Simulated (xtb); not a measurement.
# One shape, several levels: doublet C2H5GeNSe+

Aim: a comparison of 3 runs (GFN2-xTB, GFN0-xTB, GFN1-xTB) of doublet C2H5GeNSe+. 

Program for the calculation: xtb 6.7.1.

16 further runs of the same task are left out: 16 set aside as unsound or not needed.

## Step 1: The system as given

C2H5GeNSe+: 10 atoms, total charge +1, spin state doublet. SMILES of the parent species: `N#C[CH]([GeH3])[SeH]`. Geometry: a GFN2-xTB relaxation, a rough one for these elements and not checked as a minimum. This is one conformer, not always the lowest. That shape belongs to the parent species and isn't relaxed for this state.

Bond lengths: N1–C2 1.145 Å, C2–C3 1.425 Å, C3–Ge4 1.999 Å, C3–Se5 2.004 Å, C3–H6 1.093 Å, Ge4–H7 1.497 Å, Ge4–H8 1.495 Å, Ge4–H9 1.488 Å, Se5–H10 1.455 Å. Some angles: N1–C2–C3 177.6°, C2–C3–Ge4 108.7°, C2–C3–Se5 108.6°, Ge4–C3–Se5 110.5°, C2–C3–H6 109.4°, Ge4–C3–H6 112.6°, Se5–C3–H6 107.0°, C3–Ge4–H7 107.5°, C3–Ge4–H8 109.0°, C3–Ge4–H9 109.1°.

## Step 2: Energy and forces at GFN2-xTB (run 1)

File .CHRG:

```
1
```

File .UHF:

```
1
```

File mol.xyz:

```xyz
10
C2H5GeNSe
N     -2.78763000    -0.12767000     0.61114000
C     -1.76304000     0.17073000     0.19665000
C     -0.46412000     0.49347000    -0.29271000
Ge     0.73094000    -1.08686000    -0.03023000
Se     0.22653000     2.07443000     0.72654000
H     -0.53555000     0.79585000    -1.34093000
H      2.09056000    -0.71302000    -0.53369000
H      0.18922000    -2.24177000    -0.80891000
H      0.79717000    -1.41209000     1.41984000
H      1.51592000     2.04692000     0.05230000
```

The run is started by

```bash
$ xtb mol.xyz --grad --gfn 2 > mol.out 2> xtb.err
```

The log of the run:

```text
* xtb version 6.7.1
[...]
          :  # basis functions                  37          :
[...]
          :  # electrons                        27          :
[...]
          :  Hamiltonian                  GFN2-xTB          :
[...]
          :  net charge                          1          :
          :  unpaired electrons                  1          :
[...]
   *** convergence criteria satisfied after 20 iterations ***
[...]
         ::                     SUMMARY                     ::
         :::::::::::::::::::::::::::::::::::::::::::::::::::::
         :: total energy             -14.284934843224 Eh    ::
         :: gradient norm              0.041548233895 Eh/a0 ::
         :: HOMO-LUMO gap              3.983038300395 eV    ::
         ::.................................................::
         :: SCC energy               -14.465108639610 Eh    ::
         :: -> isotropic ES            0.103050219947 Eh    ::
         :: -> anisotropic ES         -0.000068621792 Eh    ::
         :: -> anisotropic XC          0.019069892539 Eh    ::
         :: -> dispersion             -0.006704711107 Eh    ::
         :: repulsion energy           0.180173796386 Eh    ::
         :: add. restraining           0.000000000000 Eh    ::
         :: total charge               1.000000000468 e     ::
         :::::::::::::::::::::::::::::::::::::::::::::::::::::
[...]
        14        1.0367           -0.6023926             -16.3919 (HOMO)
        15                         -0.4560186             -12.4089 (LUMO)
[...]
     #   Z          covCN         q      C6AA      α(0)
     1   7          0.911    -0.098    23.161     6.961
     2   6          2.022     0.116    28.166     8.571
     3   6          3.743    -0.059    21.712     6.647
     4  32          3.840     0.123   169.157    23.341
     5  34          2.035     0.386   223.234    26.034
     6   1          0.924     0.140     1.459     1.889
     7   1          0.938     0.061     2.191     2.314
     8   1          0.939     0.098     1.800     2.097
     9   1          0.940     0.068     2.110     2.271
    10   1          0.924     0.165     1.293     1.778
[...]
     #   Z sym  total        # sym  WBO       # sym  WBO       # sym  WBO
 ---------------------------------------------------------------------------
     1   7      3.062 --     2      2.786     5      0.146
     2   6      3.955 --     1      2.786     3      1.098
     3   6      3.933 --     5      1.115     2      1.098     6      0.897
                             4      0.675
     4  32      3.334 --     9      0.844     7      0.834     8      0.814
                             3      0.675
     5  34      2.417 --     3      1.115    10      0.955     1      0.146
     6   1      0.978 --     3      0.897
     7   1      0.995 --     4      0.834
     8   1      0.988 --     4      0.814
     9   1      0.995 --     4      0.844
    10   1      0.972 --     5      0.955
 ---------------------------------------------------------------------------
[...]
molecular dipole:
                 x           y           z       tot (Debye)
 q only:        1.224       1.441       0.117
   full:        1.347       1.857      -0.102       5.836
molecular quadrupole (traceless):
[...]
          | TOTAL ENERGY              -14.284934843224 Eh   |
          | GRADIENT NORM               0.041548233895 Eh/α |
          | HOMO-LUMO GAP               3.983038300395 eV   |
           -------------------------------------------------
[...]
```

Standard error:

```text
normal termination of xtb
```

Wall time 0.039 s (1 thread of Arm Neoverse N1, shared host).

## Step 3: Energy and forces at GFN0-xTB (run 2)

File in.coord:

```
$coord angs
    -2.7876300    -0.1276700     0.6111400  N
    -1.7630400     0.1707300     0.1966500  C
    -0.4641200     0.4934700    -0.2927100  C
     0.7309400    -1.0868600    -0.0302300  Ge
     0.2265300     2.0744300     0.7265400  Se
    -0.5355500     0.7958500    -1.3409300  H
     2.0905600    -0.7130200    -0.5336900  H
     0.1892200    -2.2417700    -0.8089100  H
     0.7971700    -1.4120900     1.4198400  H
     1.5159200     2.0469200     0.0523000  H
$end
```

The run is started by

```bash
$ xtb in.coord --gfn 0 --grad --chrg 1 --uhf 1 | tee in.out
```

The log of the run (excerpt; [...] marks lines left out):

```text
* xtb version 6.7.1
[...]
          :  # basis functions                  42          :
[...]
          :  # electrons                        27          :
[...]
 Zeroth order Hamiltonian       ...        0 min,  0.000 sec ( 13.529%)
[...]
         ::                     SUMMARY                     ::
         :::::::::::::::::::::::::::::::::::::::::::::::::::::
         :: total energy             -13.491518483948 Eh    ::
         :: gradient norm              0.044384939815 Eh/a0 ::
         :: HOMO-LUMO gap              3.659814558950 eV    ::
         ::.................................................::
         :: H0 energy                -14.931827243556 Eh    ::
         :: repulsion energy           0.186909870520 Eh    ::
         :: electrostat energy         1.266320447015 Eh    ::
         :: -> Gsolv                   0.000000000000 Eh    ::
         ::    -> Gsasa                0.000000000000 Eh    ::
         ::    -> Gshift               0.000000000000 Eh    ::
         :: dispersion energy         -0.002646981735 Eh    ::
         :: short-range corr.         -0.010274576192 Eh    ::
         :: add. restraining           0.000000000000 Eh    ::
         :: total charge               1.000000000000 e     ::
         :::::::::::::::::::::::::::::::::::::::::::::::::::::
[...]
        14        1.0000           -0.4065809             -11.0636 (HOMO)
        15                         -0.2720852              -7.4038 (LUMO)
[...]
          | TOTAL ENERGY              -13.491518483948 Eh   |
          | GRADIENT NORM               0.044384939815 Eh/α |
          | HOMO-LUMO GAP               3.659814558950 eV   |
           -------------------------------------------------
[...]
```

Standard error:

```text
normal termination of xtb
```

Wall time 0.03 s (1 thread of Arm Neoverse N1, shared host).

## Step 4: Energy and gradient at GFN1-xTB (run 3)

mol.xyz, as its differences from that of step 2:

```diff
@@ -1,3 +1,3 @@
 10
-C2H5GeNSe
+start
 N     -2.78763000    -0.12767000     0.61114000
```

The run is started by

```bash
$ xtb mol.xyz --grad --gfn 1 -c 1 --uhf 1 -P 1 | tee out.txt
```

The log of the run:

```text
* xtb version 6.7.1
[...]
          :  # basis functions                  42          :
[...]
          :  # electrons                        27          :
[...]
          :  Hamiltonian                  GFN1-xTB          :
[...]
          :  net charge                          1          :
          :  unpaired electrons                  1          :
[...]
   *** convergence criteria satisfied after 14 iterations ***
[...]
         ::                     SUMMARY                     ::
         :::::::::::::::::::::::::::::::::::::::::::::::::::::
         :: total energy             -14.547706108705 Eh    ::
         :: gradient norm              0.068400265717 Eh/a0 ::
         :: HOMO-LUMO gap              4.206742783850 eV    ::
         ::.................................................::
         :: SCC energy               -14.722675460414 Eh    ::
         :: -> electrostatic           0.143783501605 Eh    ::
         :: repulsion energy           0.179243292972 Eh    ::
         :: dispersion energy         -0.004273941263 Eh    ::
         :: halogen bond corr.         0.000000000000 Eh    ::
         :: add. restraining           0.000000000000 Eh    ::
         :: total charge               1.000000000838 e     ::
         :::::::::::::::::::::::::::::::::::::::::::::::::::::
[...]
        14        1.0000           -0.6401610             -17.4197 (HOMO)
        15                         -0.4855661             -13.2129 (LUMO)
[...]
     #   Z sym  total        # sym  WBO       # sym  WBO       # sym  WBO
 ---------------------------------------------------------------------------
     1   7      3.049 --     2      2.725     5      0.145
     2   6      3.963 --     1      2.725     3      1.140
     3   6      3.888 --     2      1.140     5      1.128     6      0.912
                             4      0.604
     4  32      3.625 --     9      0.891     7      0.886     8      0.861
                             3      0.604     5      0.187
     5  34      2.474 --     3      1.128    10      0.948     4      0.187
                             1      0.145
     6   1      0.987 --     3      0.912
     7   1      0.995 --     4      0.886
     8   1      0.993 --     4      0.861
     9   1      0.995 --     4      0.891
    10   1      0.977 --     5      0.948
[...]
          | TOTAL ENERGY              -14.547706108705 Eh   |
          | GRADIENT NORM               0.068400265717 Eh/α |
          | HOMO-LUMO GAP               4.206742783850 eV   |
           -------------------------------------------------
[...]
```

Standard error:

```text
normal termination of xtb
```

It took 0.038 s on 1 thread of Arm Neoverse N1, shared host.

## Step 5: All runs side by side

```
run     level  energy (Eh)  HOMO energy (eV)  LUMO energy (eV)  dispersion energy (kJ/mol)  wall time
  1  GFN2-xTB   -14.284935            -16.39            -12.41                      -17.60    0.039 s
  2  GFN0-xTB   -13.491518            -11.06             -7.40                       -6.95     0.03 s
  3  GFN1-xTB   -14.547706            -17.42            -13.21                      -11.22    0.038 s
```

## Step 6: Results

| quantity | value |
| --- | --- |
| run 3: total energy | -14.54771 Eh |
| run 3: HOMO energy (partly filled) | -17.42 eV |
| run 3: LUMO energy | -13.21 eV |
| run 3: dispersion energy | -11.22 kJ/mol |
| run 3: largest force on an atom | 2.431 eV/Å |

In words: Force-field and semi-empirical energies have zeros of their own, so their totals don't compare. All runs together took 0.11 s, the longest 0.039 s.
